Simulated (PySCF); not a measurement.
# cyclohexanecarbonitrile (C7H11N): a tour of settings, part 3 of 3

PySCF 2.14.0. Atoms count from 0. The steps go on from the part before.

### Step 5. Shielding tensors: B97-D/pcSseg-1

Job settings and geometry (Å):

```
{"job": {"kind": "nmr", "xc": "B97-D", "basis": "pcSseg-1", "pop": true, "scf": {"guess": "vsap"}}, "charge": 0, "multiplicity": 1}
N      2.315181     0.540302    -1.951903
C      1.859906     0.406335    -0.911470
C      1.284677     0.237610     0.402504
C      0.204192     1.302344     0.644343
C     -0.974494     1.098890    -0.303011
C     -1.557949    -0.301384    -0.138950
C     -0.489408    -1.357206    -0.406150
C      0.693445    -1.173427     0.539925
H      2.096439     0.366767     1.130216
H     -0.137043     1.221073     1.679392
H      0.630610     2.298396     0.504530
H     -1.741289     1.849005    -0.099326
H     -0.635848     1.233862    -1.333037
H     -1.939368    -0.419492     0.878683
H     -2.393894    -0.436927    -0.827232
H     -0.141243    -1.270017    -1.437983
H     -0.910721    -2.356145    -0.276654
H      1.463144    -1.918622     0.326156
H      0.363861    -1.312111     1.572505
```

Method: GIAO B97-D/pcSseg-1 NMR shielding, non-relativistic, gas phase.

Output:

```text
final grid: 148544 points
cycle   1  E = -314.2051714542  dE =  1.115e+01  |g| = 6.783e+00  |ddm| = 2.076e+01
cycle   2  E = -279.1209905529  dE =  3.508e+01  |g| = 1.085e+01  |ddm| = 2.217e+01
cycle   3  E = -316.1095442687  dE = -3.699e+01  |g| = 6.173e+00  |ddm| = 1.115e+01
cycle   4  E = -314.1236575997  dE =  1.986e+00  |g| = 4.518e+00  |ddm| = 2.016e+01
cycle   5  E = -312.0371274404  dE =  2.087e+00  |g| = 5.478e+00  |ddm| = 2.467e+01
cycle   6  E = -325.4628694608  dE = -1.343e+01  |g| = 2.779e+00  |ddm| = 1.496e+01
cycle   7  E = -327.6968714506  dE = -2.234e+00  |g| = 6.507e-01  |ddm| = 2.499e+00
cycle   8  E = -327.5286551982  dE =  1.682e-01  |g| = 1.104e+00  |ddm| = 9.914e-01
cycle   9  E = -327.7792762618  dE = -2.506e-01  |g| = 3.322e-01  |ddm| = 5.533e-01
cycle  10  E = -327.7879492168  dE = -8.673e-03  |g| = 3.206e-01  |ddm| = 2.607e-01
cycle  11  E = -327.8096798119  dE = -2.173e-02  |g| = 1.217e-01  |ddm| = 2.999e-01
cycle  12  E = -327.8131720860  dE = -3.492e-03  |g| = 3.163e-02  |ddm| = 1.397e-01
cycle  13  E = -327.8133715698  dE = -1.995e-04  |g| = 1.175e-02  |ddm| = 3.296e-02
cycle  14  E = -327.8134060708  dE = -3.450e-05  |g| = 2.302e-03  |ddm| = 1.466e-02
cycle  15  E = -327.8134074096  dE = -1.339e-06  |g| = 3.666e-04  |ddm| = 2.451e-03
cycle  16  E = -327.8134074425  dE = -3.285e-08  |g| = 1.169e-04  |ddm| = 5.547e-04
cycle  17  E = -327.8134074453  dE = -2.850e-09  |g| = 4.089e-05  |ddm| = 1.312e-04
cycle  18  E = -327.8134074457  dE = -3.644e-10  |g| = 1.120e-05  |ddm| = 3.603e-05
converged SCF energy = -327.8134074457

GIAO shielding tensors (ppm)
atom      isotropic    diamagn.    paramagn.     s11        s22        s33       span
  0 N      -21.168     341.859    -363.027   -184.761   -171.193    292.450    477.212
  1 C       62.546     261.421    -198.874    -55.910    -46.309    289.858    345.768
  2 C      152.270     250.385     -98.115    143.098    151.102    162.611     19.513
  3 C      146.498     247.291    -100.792    141.580    145.318    152.597     11.017
  4 C      153.245     248.109     -94.865    147.435    153.830    158.469     11.034
  5 C      149.409     247.900     -98.491    144.685    150.471    153.071      8.385
  6 C      153.270     248.117     -94.847    147.446    153.844    158.520     11.074
  7 C      146.515     247.297    -100.783    141.597    145.290    152.657     11.060
  8 H       28.984      28.917       0.067     25.135     26.693     35.123      9.987
  9 H       30.345      31.242      -0.897     27.045     28.188     35.800      8.755
 10 H       29.802      29.881      -0.079     25.645     27.908     35.853     10.208
 11 H       30.129      29.659       0.470     25.388     28.090     36.909     11.521
 12 H       29.811      32.030      -2.219     26.740     28.623     34.070      7.330
 13 H       30.637      31.229      -0.592     27.127     28.726     36.057      8.930
 14 H       29.915      29.752       0.163     25.517     27.818     36.408     10.891
 15 H       29.816      32.039      -2.223     26.745     28.628     34.075      7.330
 16 H       30.130      29.663       0.468     25.389     28.088     36.913     11.524
 17 H       29.803      29.887      -0.084     25.646     27.908     35.855     10.210
 18 H       30.348      31.249      -0.901     27.044     28.194     35.805      8.760
```

It took 90 s on 1 thread of Arm Neoverse N1, shared host; peak memory 0.81 GiB.

Shifts follow as δ = σ(reference) − σ, with reference shieldings (ppm) from runs at the same level and on the same kind of geometry: 1H TMS 31.85, 13C TMS 181.8, 15N NH3 263.2. The references are single molecules in the gas phase, so shifts against H2O, NH3, PH3, H3PO4 or CFCl3 are not on the usual liquid scales and can be off by tens of ppm. Atoms listed in one row are averaged.

| atoms | environment | σ (ppm) | δ (ppm) |
| --- | --- | --- | --- |
| C1 | nitrile carbon | 62.5 | 119.2 |
| C3, C7 | sp3 CH2 in a ring | 146.5 | 35.3 |
| C5 | sp3 CH2 in a ring | 149.4 | 32.4 |
| C2 | sp3 CH α to a nitrile | 152.3 | 29.5 |
| C4, C6 | sp3 CH2 in a ring | 153.3 | 28.5 |
| H8 | hydrogen on an sp3 CH α to a nitrile | 28.98 | 2.87 |
| H10, H17 | hydrogen on an sp3 CH2 in a ring | 29.80 | 2.05 |
| H12, H15 | hydrogen on an sp3 CH2 in a ring | 29.81 | 2.04 |
| H14 | hydrogen on an sp3 CH2 in a ring | 29.91 | 1.93 |
| H11, H16 | hydrogen on an sp3 CH2 in a ring | 30.13 | 1.72 |
| H9, H18 | hydrogen on an sp3 CH2 in a ring | 30.35 | 1.50 |
| H13 | hydrogen on an sp3 CH2 in a ring | 30.64 | 1.21 |
| N0 | nitrile nitrogen | -21.2 | 284.4 |

Charges from the same density, by scheme (e):

| atoms | Mulliken | IAO | Hirshfeld | ESP fit |
| --- | --- | --- | --- | --- |
| N0 | -0.24 | -0.26 | -0.23 | -0.49 |
| C1 | 0.10 | 0.14 | 0.09 | 0.39 |
| C2 | -0.28 | -0.14 | 0.01 | -0.06 |
| C3, C7 | -0.09 | -0.24 | -0.05 | -0.08 |
| C4, C6 | -0.17 | -0.25 | -0.05 | 0.00 |
| C5 | -0.16 | -0.25 | -0.05 | -0.02 |

Mayer bond orders: N0–C1 3.04, C1–C2 0.99, C2–C3 1.02, C3–C4 1.05, C4–C5 1.05, C5–C6 1.05, C6–C7 1.05, C7–C2 1.02.

Ring of atoms C2, C3, C4, C5, C6, C7: NICS(0) -2.1, NICS(1) -2.1, NICS(1)zz 2.5 ppm (means of both faces).

### Step 6. Ultraviolet spectrum: LC-wPBE/6-31G

The job, as its differences from that of step 5:

```diff
@@ -1,2 +1,2 @@
-{"job": {"kind": "nmr", "xc": "B97-D", "basis": "pcSseg-1", "pop": true, "scf": {"guess": "vsap"}}, "charge": 0, "multiplicity": 1}
+{"job": {"kind": "uv", "xc": "LC-wPBE", "basis": "6-31G", "nstates": 3, "ntriplets": 2, "tda": false, "scf": {"level_shift": 0.1, "conv": 1e-07}}, "charge": 0, "multiplicity": 1}
 N      2.315181     0.540302    -1.951903
```

With the program's defaults for keys left out, this is: TDDFT LC-wPBE/6-31G, vertical, gas phase, core orbitals frozen in the response.

Output:

```text
final grid: 148544 points
cycle   1  E = -327.7098671790  dE =  1.709e+00  |g| = 6.055e-01  |ddm| = 3.916e+00
cycle   2  E = -327.7100430790  dE = -1.759e-04  |g| = 7.209e-01  |ddm| = 1.167e+00
cycle   3  E = -327.8127414483  dE = -1.027e-01  |g| = 8.180e-02  |ddm| = 4.996e-01
cycle   4  E = -327.8144861193  dE = -1.745e-03  |g| = 1.412e-02  |ddm| = 1.412e-01
cycle   5  E = -327.8145561793  dE = -7.006e-05  |g| = 3.919e-03  |ddm| = 3.026e-02
cycle   6  E = -327.8145628271  dE = -6.648e-06  |g| = 8.293e-04  |ddm| = 1.194e-02
cycle   7  E = -327.8145632826  dE = -4.555e-07  |g| = 2.305e-04  |ddm| = 4.058e-03
cycle   8  E = -327.8145633198  dE = -3.721e-08  |g| = 7.035e-05  |ddm| = 1.319e-03
level shift removed, Fock matrix diagonalised once more
converged SCF energy = -327.8145633198

Static polarisability (au): isotropic 67.173, principal 62.887 63.269 75.364

Singlet excitations
state   eV       nm        f      main configurations
  1   8.1509    152.1   0.00004   H-3->L 0.23, H-4->L+1 0.17, H-1->L+1 0.17
  2   8.6423    143.5   0.00431   H-3->L 0.23, H-1->L+1 0.18, H->L 0.17
  3   8.6551    143.2   0.00386   H-3->L+1 0.25, H-1->L 0.17, H->L+1 0.17

Triplet excitations (Tamm-Dancoff, eV): 6.6135 7.2836
```

Wall time 31 s (1 thread of Arm Neoverse N1, shared host); peak memory 0.59 GiB.

In short: HOMO -11.36 eV, LUMO 3.80 eV; lowest singlet 8.15 eV.

### Step 7. Side by side: electronic excitations

Excitations and ground-state properties, with basis size and wall time:

| run | lowest singlet (eV) | brightest (eV) | f | gap (eV) | α (Å³) | μ (D) | functions | time |
| --- | --- | --- | --- | --- | --- | --- | --- | --- |
| OLYP/def2-SVPD | 6.85 | 7.78 | 0.028 | 6.81 | 12.17 | 3.94 | 248 | 2 min |
| LC-wPBE/6-31G | 8.15 | 8.64 | 0.004 | 15.16 | 9.95 | 3.89 | 94 | 31 s |

### Step 8. What came out

This closing draws on all 3 parts.

| quantity | value |
| --- | --- |
| lowest singlet (OLYP/def2-SVPD) | 6.85 eV (181 nm), f = 0.001 |
| brightest single state of those computed | state 12, 7.78 eV, f = 0.028 |
| lowest triplet | 6.45 eV |
| largest coupling of the table (OPBE/6-31G) | 1J(C,H) C2–H8, 153.3 Hz |
| 13C shifts against TMS (B97-D/pcSseg-1, means over atoms taken as alike) | 119.2, 35.3, 32.4, 29.5, 28.5 ppm |
| 1H shifts against TMS (B97-D/pcSseg-1, means over atoms taken as alike) | 2.87, 2.05, 2.04, 1.93, 1.72, 1.50, 1.21 ppm |
| 15N shifts against NH3 (B97-D/pcSseg-1) | 284.4 ppm |
| range of the lowest singlet | 6.85 to 8.15 eV |
| property runs in this session | 5, of which 1 failed and 0 gave unsound results |

What this shows: Single values in the summary come from the first run of each kind that ended normally (OLYP/def2-SVPD; OPBE/6-31G; B97-D/pcSseg-1), which need not be the best level. The first singlet state (HOMO→LUMO 1.00) lies at 6.85 eV and is weak; of the 12 states computed, the strongest absorption comes from state 12 at 7.78 eV (the last computed, so partners may be missing). The lowest triplet lies 0.40 eV below the lowest singlet (triplets in Tamm-Dancoff, singlets in full TDDFT). States above −ε(HOMO) lie where TDDFT describes them poorly and they hang on the basis; the brightest is among them. In the run at OPBE/6-31G, the largest coupling of the table is C2–H8, 153.3 Hz, of which the Fermi-contact term gives 151.3 Hz. Couplings across rotatable bonds belong to this one conformer; where others are populated, the observed values are averages. C1 (nitrile carbon) lies farthest downfield among carbon, at 119.2 ppm; typical of a nitrile. At B97-D/pcSseg-1: The widest tensor belongs to N0: span 477 ppm, with a paramagnetic part of -363 ppm. The lowest singlet runs from 6.85 eV (OLYP/def2-SVPD) to 8.15 eV (LC-wPBE/6-31G), while the orbital gap spans 6.81 to 15.16 eV. The lowest state need not be the same one in every run. The runs solved for a few states only, so the brightest column depends on that window. Couplings from bases without tight functions are rough.
